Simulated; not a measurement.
# CoF4: a trial structure relaxed

Where does CoF4 go from the start given, random cell with space group C222 (No. 21)?

Method: DFT PBE, scalar-relativistic, plane waves, PAW.

**1. The system as given**

It takes space group C222 (No. 21, orthorhombic). The conventional cell has a = 3.663 Å, b = 6.363 Å, c = 6.426 Å, α = 90.00°, β = 90.00°, γ = 90.00°. Around Co (site symmetry 222) lie 4 F at 1.56 Å. F (site symmetry 1) is surrounded by 1 F at 1.22 Å and 1 Co at 1.56 Å.

Structure file:

```
CELL_PARAMETERS angstrom
1.83152 -3.18172 0.00000
1.83152 3.18172 0.00000
0.00000 0.00000 6.42623
ATOMIC_POSITIONS crystal
Co 0.00000 0.00000 0.50000
F 0.66667 0.00000 0.35025
F 0.33333 0.00000 0.35025
F 0.00000 0.33333 0.64975
F 0.00000 0.66667 0.64975
```

**2. Coarse relaxation**

input.yaml

```yaml
crystal:
  lattice:
    - [1.8315249799, -3.1817166979, 0.0]
    - [1.8315249799, 3.1817166979, 0.0]
    - [0.0, 0.0, 6.4262340385]
  atoms:
    - { symbol: Co, position: [0.0, 0.0, 0.5], spin: 3.0 }
    - { symbol: F, position: [0.6666666667, 0.0, 0.3502453536] }
    - { symbol: F, position: [0.3333333333, 0.0, 0.3502453536] }
    - { symbol: F, position: [0.0, 0.3333333333, 0.6497546464] }
    - { symbol: F, position: [0.0, 0.6666666667, 0.6497546464] }
basis:
  ecutwfc: 420
kpoints:
  mp_grid: { grid: [6, 6, 4] }
hamiltonian:
  xc: pbe
scf:
  occupations: { method: gaussian, width: 0.1 }
  lower_state_search: "off"
output:
  forces: true
  stress: true
  eigenvalues: true
  populations: true
magnetization:
  spin_polarized: true
relax:
  adjacent_minimum: "off"
  f_tol: 0.04
  max_steps: 70
  cell: { stress_tol: 0.4 }
```

On the command line:

```console
$ dft run input.yaml --threads 1 --pin off --max-ram 2560MiB --backend cpu --events-out ev --progress --plain --runs-dir out
```

Standard output:

```text
Warning: RAYON_NUM_THREADS=1 ignored (pool sized by the plan → 1); use --threads N
Engine: dft, aarch64-unknown-linux-gnu
Pseudopotentials: kind: paw
Pseudopotential: Co, paw, valence charge 17, recommended cutoff 420 eV (normal), Co.paw
Pseudopotential: F, paw, valence charge 7, recommended cutoff 420 eV (normal), F.paw
Functional definition: PBE
  parameter kappa = 0.804
  parameter beta = 0.06672455060314922
  exchange = pbe_x(kappa = kappa, mu = beta*pi^2/3)
  correlation = pbe_c(beta = beta)
Crystal: 5 atoms, lattice volume = 74.896 Å³
Basis set: ecut = 420 eV, 1469 PW (Γ), exchange–correlation on 50×50×90 points (8 copies of the dense FFT grid, shifted against one another)
Bands: 29, of which v1, the nominal top of the filled ones, is band 23 counted from 1 (22 counted from 0)
Symmetry: 4 space group operations
Space group: C222 (ITA 21), of the structure as read, at distance tolerance 4.2e-5 Å
Magnetic group: BNS 21.38 (UNI 136), of the structure as read, at distance tolerance 4.2e-5 Å
k-points: 39 of 144 (time reversal used)
Non-local potential: Co, projectors of the file, l = 0: 3, l = 1: 2, l = 2: 3, l = 3: 1
Non-local potential: F, projectors of the file, l = 0: 2, l = 1: 2, l = 2: 1
PAW form: soft (Blöchl's): semilocal exchange-correlation on the pseudo side does not see the compensation charge
PAW one-centre angular grid: Co, 590 points (default); XC on 64 Gauss nodes
PAW one-centre angular grid: F, 110 points (default); XC on 64 Gauss nodes
Initial density: superposition of atomic densities (chi_scale 0.1, normalization cell, long waves kept (reshape's long-wave potential 0.58 eV rms))
Starting moments: Σ|m| = 3 μB on 1 of 5 sites
Initial wavefunctions: pseudopotential atomic-orbital guess
Functional: x = pbe(κ = 0.804, μ = 0.2195149727645171), c = pbe(β = 0.06672455060314922)
SCF iter   1: F=—  HF=-8372.161361 eV  |F-HF|=—  |Δ(HF+E_count)|=         —  Δρ=4.18e-1 (↑1.44e-1 ↓4.18e-1)  dr2=1.78e2  dr2_m=1.55e1  M=0.717 μB ∫|m|=0.729 μB  β_m=0.30  ethr=3.10e-3  ⟨swp⟩=5.9  Hψ=11122  notcnv=0
preconditioner: auto → none  [metal: Δε(μ)=0.013 eV  Ē_g=19.524 eV  σ=0.100 eV  W_gap=0.07  n_scr=22 (ndim 8)  ℏωp=26.1 eV  f_vac=0.406  D(μ)=3.92/eV (n_scr^D=36)  sad-step TF]
SCF iter   2: F=—  HF=-8338.633139 eV  |F-HF|=—  |Δ(HF+E_count)|=    3.35e1  Δρ=1.52e-1 (↑8.48e-2 ↓1.52e-1)  dr2=2.05e1  dr2_m=6.56e0  M=1.000 μB ∫|m|=1.155 μB  β_m=0.30  ethr=3.10e-3  ⟨swp⟩=4.1  Hψ=6759  notcnv=0  defer=120
Mixer restart at iter 2: flushing history
preconditioner: auto → Resta (q_TF=auto, 2.506 Å⁻¹)  ε∞=3.1  [insulator: Δε(μ)=0.116 eV  Ē_g=18.173 eV  σ=0.100 eV  W_gap=0.57  n_scr=22 (ndim 8)  ℏωp=26.1 eV  f_vac=0.394  D(μ)=1.84/eV (n_scr^D=10)  ε∞_Penn≈3.1]
spin=Collinear: Resta preconditioning applied to the charge; magnetization (m = ρ↑ − ρ↓) channel mixes plain (no charge-response kernel on spin).
spin-set hold released at iteration 2 (the charge has settled, or the pull on large starting moments outlasts its swing): the magnetisation degrees of freedom join the quasi-Newton model from the next iteration; the mixer history was flushed
SCF iter   3: F=—  HF=-8334.896546 eV  |F-HF|=—  |Δ(HF+E_count)|=    3.74e0  Δρ=1.07e-1 (↑1.07e-1 ↓5.61e-2)  dr2=4.35e0  dr2_m=2.16e0  M=1.056 μB ∫|m|=1.479 μB  β_m=0.37  ethr=3.10e-3  ⟨swp⟩=3.0  Hψ=4679  notcnv=0  defer=127
SCF iter   4: F=—  HF=-8334.009501 eV  |F-HF|=—  |Δ(HF+E_count)|=   8.87e-1  Δρ=7.60e-2 (↑3.22e-2 ↓7.60e-2)  dr2=5.26e0  dr2_m=1.40e0  M=1.000 μB ∫|m|=1.226 μB  β_m=0.44  ethr=3.10e-3  ⟨swp⟩=2.9  Hψ=5179  notcnv=0  defer=115
SCF iter   5: F=—  HF=-8333.850254 eV  |F-HF|=—  |Δ(HF+E_count)|=   1.59e-1  Δρ=5.87e-2 (↑5.87e-2 ↓4.53e-2)  dr2=4.91e0  dr2_m=7.30e-2  M=1.002 μB ∫|m|=1.339 μB  β_m=0.72  ethr=3.10e-3  ⟨swp⟩=3.0  Hψ=4704  notcnv=0  defer=111
SCF iter   6: F=—  HF=-8333.690163 eV  |F-HF|=—  |Δ(HF+E_count)|=   1.60e-1  Δρ=1.45e-2 (↑1.45e-2 ↓1.41e-2)  dr2=4.63e-1  dr2_m=5.22e-3  M=0.945 μB ∫|m|=1.113 μB  β_m=0.64  ethr=3.10e-3  ⟨swp⟩=2.1  Hψ=3630  notcnv=0  defer=113
SCF iter   7: F=—  HF=-8333.679901 eV  |F-HF|=—  |Δ(HF+E_count)|=   1.03e-2  Δρ=1.74e-2 (↑1.74e-2 ↓1.49e-2)  dr2=6.04e-1  dr2_m=1.75e-3  M=0.944 μB ∫|m|=1.092 μB  β_m=0.82  ethr=1.03e-3  ⟨swp⟩=2.0  Hψ=2976  notcnv=0  defer=114
SCF iter   8: F=—  HF=-8333.635856 eV  |F-HF|=—  |Δ(HF+E_count)|=   4.40e-2  Δρ=9.92e-3 (↑9.92e-3 ↓6.64e-3)  dr2=1.52e-1  dr2_m=2.14e-3  M=0.947 μB ∫|m|=1.123 μB  β_m=0.91  ethr=1.03e-3  ⟨swp⟩=2.0  Hψ=2503  notcnv=0  defer=114
SCF iter   9: F=—  HF=-8333.623418 eV  |F-HF|=—  |Δ(HF+E_count)|=   1.24e-2  Δρ=3.40e-3 (↑3.40e-3 ↓1.64e-3)  dr2=1.37e-2  dr2_m=6.30e-4  M=0.960 μB ∫|m|=1.154 μB  β_m=0.95  ethr=3.38e-4  ⟨swp⟩=2.0  Hψ=2641  notcnv=0  defer=114
SCF iter  10: F=—  HF=-8333.622477 eV  |F-HF|=—  |Δ(HF+E_count)|=   9.40e-4  Δρ=4.27e-4 (↑4.27e-4 ↓2.24e-4)  dr2=1.88e-4  dr2_m=1.93e-5  M=0.970 μB ∫|m|=1.172 μB  β_m=0.98  ethr=3.05e-5  ⟨swp⟩=2.0  Hψ=2752  notcnv=0  defer=113
SCF iter  11: F=—  HF=-8333.622466 eV  |F-HF|=—  |Δ(HF+E_count)|=   1.14e-5  Δρ=1.53e-4 (↑1.28e-4 ↓1.53e-4)  dr2=3.48e-5  dr2_m=1.54e-6  M=0.972 μB ∫|m|=1.174 μB  β_m=0.99  ethr=4.19e-7  ⟨swp⟩=2.1  Hψ=2666  notcnv=0  defer=113
SCF iter  12: F=—  HF=-8333.622398 eV  |F-HF|=—  |Δ(HF+E_count)|=   6.75e-5  Δρ=1.98e-5 (↑9.30e-6 ↓1.98e-5)  dr2=2.50e-7  dr2_m=9.45e-8  M=0.972 μB ∫|m|=1.174 μB  β_m=0.96  ethr=7.73e-8  ⟨swp⟩=2.1  Hψ=2730  notcnv=0  defer=113
iter 13 did not close the SCF: its close was put off for a magnetic moment that had not settled (scf_convergence_deferred on its scf_iter line)
SCF iter  13: F=-8333.622398 eV  HF=-8333.622398 eV  |F-HF|=3.68e-8  |Δ(HF+E_count)|=   1.41e-7  Δρ=6.58e-6 (↑6.58e-6 ↓4.38e-6)  dr2=3.20e-8  dr2_m=1.35e-8  M=0.972 μB ∫|m|=1.174 μB  β_m=0.98  ethr=2.22e-10  ⟨swp⟩=10.5  Hψ=12018  notcnv=0
SCF iter  14: F=—  HF=-8333.622398 eV  |F-HF|=—  |Δ(HF+E_count)|=   5.76e-9  Δρ=1.01e-5 (↑7.17e-6 ↓1.01e-5)  dr2=1.50e-7  dr2_m=1.87e-9  M=0.972 μB ∫|m|=1.174 μB  β_m=0.81  ethr=7.11e-11  ⟨swp⟩=2.0  Hψ=3915  notcnv=0  recentre
SCF iter  15: F=-8333.622398 eV  HF=-8333.622398 eV  |F-HF|=6.56e-8  |Δ(HF+E_count)|=   6.40e-9  Δρ=7.55e-6 (↑7.55e-6 ↓4.71e-6)  dr2=6.71e-8  dr2_m=2.88e-9  M=0.972 μB ∫|m|=1.174 μB  ethr=7.11e-11  ⟨swp⟩=2.8  Hψ=7462  notcnv=0
SCF 1 converged in 15 iterations: F = -8333.622398 eV  dr2 = 6.71e-8
relax step   1: F+E_penalty+E_count = -8333.62239819 eV  Δ(F+E_penalty+E_count) = +0.000e0 eV  max|allowed force component| = 1.906e1 eV/Å  Δτ_max = 0.0000 Å  P = +111.423 GPa  Ω = 74.896 Å³  (15 SCF iters, dr2 threshold 1.00e-7 eV, accepted)
[... from here on, the SCF cycles and remarks between the steps are left out, and one step in 2 is shown ...]
relax step   2: F+E_penalty+E_count = -8344.07716347 eV  Δ(F+E_penalty+E_count) = -1.045e1 eV  max|allowed force component| = 1.047e1 eV/Å  Δτ_max = 0.0878 Å  P = +68.665 GPa  Ω = 80.926 Å³  energy of the carried Pulay correction = -2.780e-2 eV  (12 SCF iters, dr2 threshold 5.00e-7 eV, accepted)
relax step   4: F+E_penalty+E_count = -8352.74051341 eV  Δ(F+E_penalty+E_count) = -2.352e0 eV  max|allowed force component| = 1.405e0 eV/Å  Δτ_max = 0.0846 Å  P = +14.023 GPa  Ω = 91.888 Å³  energy of the carried Pulay correction = -7.322e-2 eV  (12 SCF iters, dr2 threshold 5.00e-7 eV, accepted)
relax step   6: F+E_penalty+E_count = -8353.72291321 eV  Δ(F+E_penalty+E_count) = -2.085e-1 eV  max|allowed force component| = 3.319e-1 eV/Å  Δτ_max = 0.0757 Å  P = +0.564 GPa  Ω = 88.435 Å³  energy of the carried Pulay correction = -5.956e-2 eV  (11 SCF iters, dr2 threshold 5.00e-7 eV, accepted)
relax step   8: F+E_penalty+E_count = -8354.09812056 eV  Δ(F+E_penalty+E_count) = -1.795e-1 eV  max|allowed force component| = 4.028e-1 eV/Å  Δτ_max = 0.1044 Å  P = -0.945 GPa  Ω = 82.461 Å³  energy of the carried Pulay correction = -3.453e-2 eV  (11 SCF iters, dr2 threshold 5.00e-7 eV, accepted)
relax step  10: F+E_penalty+E_count = -8354.75332139 eV  Δ(F+E_penalty+E_count) = -3.067e-1 eV  max|allowed force component| = 5.797e-1 eV/Å  Δτ_max = 0.1942 Å  P = -4.498 GPa  Ω = 76.230 Å³  energy of the carried Pulay correction = -6.340e-3 eV  (11 SCF iters, dr2 threshold 5.00e-7 eV, accepted)
relax step  12: F+E_penalty+E_count = -8354.98903795 eV  Δ(F+E_penalty+E_count) = -1.166e-1 eV  max|allowed force component| = 1.105e-1 eV/Å  Δτ_max = 0.0969 Å  P = +0.874 GPa  Ω = 78.431 Å³  energy of the carried Pulay correction = -1.656e-2 eV  (11 SCF iters, dr2 threshold 5.00e-7 eV, accepted)
relax step  14: F+E_penalty+E_count = -8354.98935080 eV  Δ(F+E_penalty+E_count) = -3.129e-4 eV  max|allowed force component| = 1.365e-2 eV/Å  Δτ_max = 0.0335 Å  P = +0.114 GPa  Ω = 80.589 Å³  energy of the carried Pulay correction = -2.630e-2 eV  (12 SCF iters, accepted)
relax step  16: F+E_penalty+E_count = -8355.42034856 eV  Δ(F+E_penalty+E_count) = -1.192e-1 eV  max|allowed force component| = 6.316e-2 eV/Å  Δτ_max = 0.0126 Å  P = +3.508 GPa  Ω = 83.941 Å³  energy of the carried Pulay correction = -1.721e-2 eV  (10 SCF iters, dr2 threshold 5.00e-7 eV, accepted)
relax step  18: F+E_penalty+E_count = -8355.46142344 eV  Δ(F+E_penalty+E_count) = +4.597e-2 eV  max|allowed force component| = 1.519e-2 eV/Å  Δτ_max = 0.0429 Å  P = -1.312 GPa  Ω = 96.557 Å³  energy of the carried Pulay correction = -1.259e-1 eV  (10 SCF iters, dr2 threshold 5.00e-7 eV, accepted)
relax step  20: F+E_penalty+E_count = -8355.50857475 eV  Δ(F+E_penalty+E_count) = +3.114e-3 eV  max|allowed force component| = 7.413e-3 eV/Å  Δτ_max = 0.0049 Å  P = +0.017 GPa  Ω = 92.874 Å³  energy of the carried Pulay correction = -9.367e-2 eV  (6 SCF iters, dr2 threshold 4.87e-7 eV, accepted)
relax step  22: F+E_penalty+E_count = -8355.69476392 eV  Δ(F+E_penalty+E_count) = -3.152e-2 eV  max|allowed force component| = 7.119e-3 eV/Å  Δτ_max = 0.0176 Å  P = +1.264 GPa  Ω = 96.335 Å³  energy of the carried Pulay correction = -1.509e-2 eV  (10 SCF iters, dr2 threshold 5.00e-7 eV, accepted)
relax step  24: F+E_penalty+E_count = -8355.77282846 eV  Δ(F+E_penalty+E_count) = -9.973e-2 eV  max|allowed force component| = 3.308e-2 eV/Å  Δτ_max = 0.0000 Å  P = +0.770 GPa  Ω = 104.759 Å³  stress off target by 1.04e0 GPa  SCF on the basis re-selected at this cell (its energy is not comparable with the rows above)  (9 SCF iters)
relax step  26: F+E_penalty+E_count = -8355.74531632 eV  Δ(F+E_penalty+E_count) = +2.761e-2 eV  max|allowed force component| = 9.083e-3 eV/Å  Δτ_max = 0.0200 Å  P = +0.011 GPa  Ω = 114.870 Å³  energy of the carried Pulay correction = -5.179e-2 eV  (9 SCF iters, dr2 threshold 5.00e-7 eV, accepted)
relax step  28: F+E_penalty+E_count = -8355.79897434 eV  Δ(F+E_penalty+E_count) = +8.879e-3 eV  max|allowed force component| = 7.682e-3 eV/Å  Δτ_max = 0.0138 Å  P = +0.124 GPa  Ω = 119.194 Å³  energy of the carried Pulay correction = -1.556e-2 eV  (9 SCF iters, dr2 threshold 5.00e-7 eV, accepted)
relax step  30: F+E_penalty+E_count = -8355.81996629 eV  Δ(F+E_penalty+E_count) = -3.351e-2 eV  max|allowed force component| = 4.035e-3 eV/Å  Δτ_max = 0.0000 Å  P = +0.139 GPa  Ω = 122.133 Å³  stress off target by 3.33e-1 GPa  SCF on the basis re-selected at this cell (its energy is not comparable with the rows above)  (7 SCF iters)
[... 1 line left out ...]
SCF converged after 7 iterations
Magnetization: 3.0000 μB (24.0000 up, 21.0000 down)
Absolute magnetization: 3.1285 μB (∫|ρ↑−ρ↓|, with the PAW one-centre terms)
Spin contamination: 0.0133 ħ² per cell (⟨S²⟩ above its minimum at these occupations)
Per-site moments (μB) at R_I (Å): [(1.9706497275829367, 0.7082144653911542), (0.1834782071210882, 0.7082144653911543), (0.18347820712108828, 0.7082144653911543), (0.18347820712108823, 0.7082144653911542), (0.18347820712108814, 0.7082144653911542)]
Free energy (F): -8355.819966 eV
Harris-Foulkes:  -8355.819966 eV  (|F-HF|=9.64e-10)
Internal energy: -8355.819966 eV  (E = F + TS)
E sigma→0 (E₀):  -8355.819966 eV
Fermi energy:    -3.180912 eV
--- Per-component energies (eV) ---
  E_band       = -954.304860
  E_kinetic    = 1260.759654
  E_local      = -9622.973153  (includes V_loc(G=0)·N_el)
  E_nonlocal   = 736.175110
  E_hartree    = 4003.053791
  E_xc         = -472.011520
  E_vxc        = -605.830026  (∫ρ·V_xc dr)
  E_paw        = -2303.643362  (= ΣΔE_a)
  E_vpaw       = -728.551383  (= ΣTr[D̂ρ^β])
  E_aug_tail   = 0.008374  (compensation charges beyond the density's cutoff)
  E_ewald      = -1957.188861
  E_smearing   = -0.000000  (= −TS)
  E_closure    = -0.000000  (closes the sum)
  Σ components = -8355.819966   (vs F -8355.819966, Δ=0.00e0)
--- Forces (eV/Å), atoms counted from 1 ---
  atom   1  Co     0.00000000     0.00000000     0.00000000
  atom   2  F      0.00017373     0.00185787    -0.00403515
  atom   3  F     -0.00017373    -0.00185787    -0.00403515
  atom   4  F     -0.00017373     0.00185787     0.00403515
  atom   5  F      0.00017373    -0.00185787     0.00403515
  max |Σ_I F_I| component: 8.67e-19 eV/Å
--- Stress (GPa, compression-positive) ---
        0.333322       0.000000       0.000000
        0.000000       0.028408       0.000000
        0.000000       0.000000       0.054376
  P = ⅓ Tr σ = 0.1387 GPa (1.387 kbar)
--- Band table (eV; the first three rows and the last of 78) ---
[... 4 lines left out ...]
--- Relaxed structure (25 steps of the walk, 24 accepted, 5 SCFs on fresh bases) ---
  F+E_penalty+E_count = -8355.81996629 eV   max|allowed force component| = 4.035e-3 eV/Å   (the final SCF, on the basis selected at the relaxed cell)
  cell:  # Å, volume = 122.1331 Å³
    - [2.5277898976563056, -4.230485527910824, 0.0]
    - [2.5277898976563056, 4.230485527910824, 0.0]
    - [0.0, 0.0, 5.710474548443435]
  atoms:
    - { symbol: Co, position: [-2.3966808718621066e-18, -3.2758419885193e-18, 0.49999999999999994] }
    - { symbol: F, position: [0.8559656363047135, 0.1431631888697537, 0.2875741957747323] }
    - { symbol: F, position: [0.14403436369528655, -0.14316318886975377, 0.2875741957747323] }
    - { symbol: F, position: [-0.14316318886975377, 0.14403436369528655, 0.7124258042252674] }
    - { symbol: F, position: [0.1431631888697537, 0.8559656363047135, 0.7124258042252674] }
--- Löwdin populations: 5 sites ---
  site symbol       q [e]    m [muB]
     0     Co     15.4594     2.0423
     1      F      7.3503     0.2362
     2      F      7.3503     0.2362
     3      F      7.3503     0.2362
     4      F      7.3503     0.2362
  spilling = 0.003101 (of n_electrons = 45.000000)
```

Run time: 13 min. Hardware: 1 thread of Arm Neoverse V1, shared host; peak memory 0.49 GiB.

Relaxation path:

```
step  E - E(step 1) (eV/cell)  largest force component (eV/Å)  pressure (GPa)  volume (Å³)
   1                   0.0000                         19.0642          111.42        74.90
   2                 -10.4548                         10.4700           68.66        80.93
   3                 -16.7657                          3.8870           34.12        87.24
   4                 -19.1181                          1.4054           14.02        91.89
   5                 -19.8920                          0.4697            3.98        90.95
   6                 -20.1005                          0.3319            0.56        88.44
   7                 -20.2962                          0.4007            0.61        84.90
   8                 -20.4757                          0.4028           -0.95        82.46
   9                 -20.8242                          0.4127           -2.60        79.19
  10                 -21.1309                          0.5797           -4.50        76.23
  11                 -21.2501                          0.8191           -3.28        77.22
  12                 -21.3666                          0.1105            0.87        78.43
  13                 -21.2534                          0.4360            1.33        80.15
  14                 -21.3670                          0.0137            0.11        80.59
  15                 -21.6787                          0.0229            5.35        80.59
  16                 -21.7980                          0.0632            3.51        83.94
  17                 -21.8850                          0.0608            1.77        89.33
  18                 -21.8390                          0.0152           -1.31        96.56
  19                 -21.8893                          0.0332            0.21        92.49
  20                 -21.8862                          0.0074            0.02        92.87
  21                 -22.0408                          0.0116            1.87        92.87
  22                 -22.0724                          0.0071            1.26        96.34
  23                 -22.0507                          0.0293           -0.11       104.76
  24                 -22.1504                          0.0331            0.77       104.76
  25                 -22.1505                          0.0210            0.45       108.97
  26                 -22.1229                          0.0091            0.01       114.87
  27                 -22.1855                          0.0119            0.31       114.87
  28                 -22.1766                          0.0077            0.12       119.19
  29                 -22.1641                          0.0024           -0.02       122.13
  30                 -22.1976                          0.0040            0.14       122.13
```

Step 1 is the start. Steps 15, 21, 24, 27, 30 each repeat the geometry before them on a plane-wave basis chosen anew, so the energy can jump there without any move. Step 13 was tried and not accepted. The walk judges its steps with a correction for the finite basis (Pulay term) that this column leaves out, so accepted steps can climb here and lower ones be refused.

Lengths and angles in the start's conventional setting:

|  | before | after | change |
| --- | --- | --- | --- |
| a (Å) | 3.663 | 5.056 | +38.0 % |
| b (Å) | 6.363 | 8.461 | +33.0 % |
| c (Å) | 6.426 | 5.710 | -11.1 % |
| volume (Å³/atom) | 14.98 | 24.43 | +63.1 % |
| shortest distance (Å) | 1.224 | 1.717 | +40.3 % |
| space group (0.01 Å) | C222 | Cmmm | changed |

The end holds layers, chains or molecules that no bond joins, and this functional has no dispersion term, so the space between them comes out too large.

The run keeps the 4 symmetry operations of the start, so it could not have lowered the symmetry.

By site:

```csv
atom,moment in the atom's sphere (μB),Löwdin electrons
Co1,1.97,15.46
F2,0.18,7.35
F3,0.18,7.35
F4,0.18,7.35
F5,0.18,7.35
```

(Continued in part 2 of 2.)
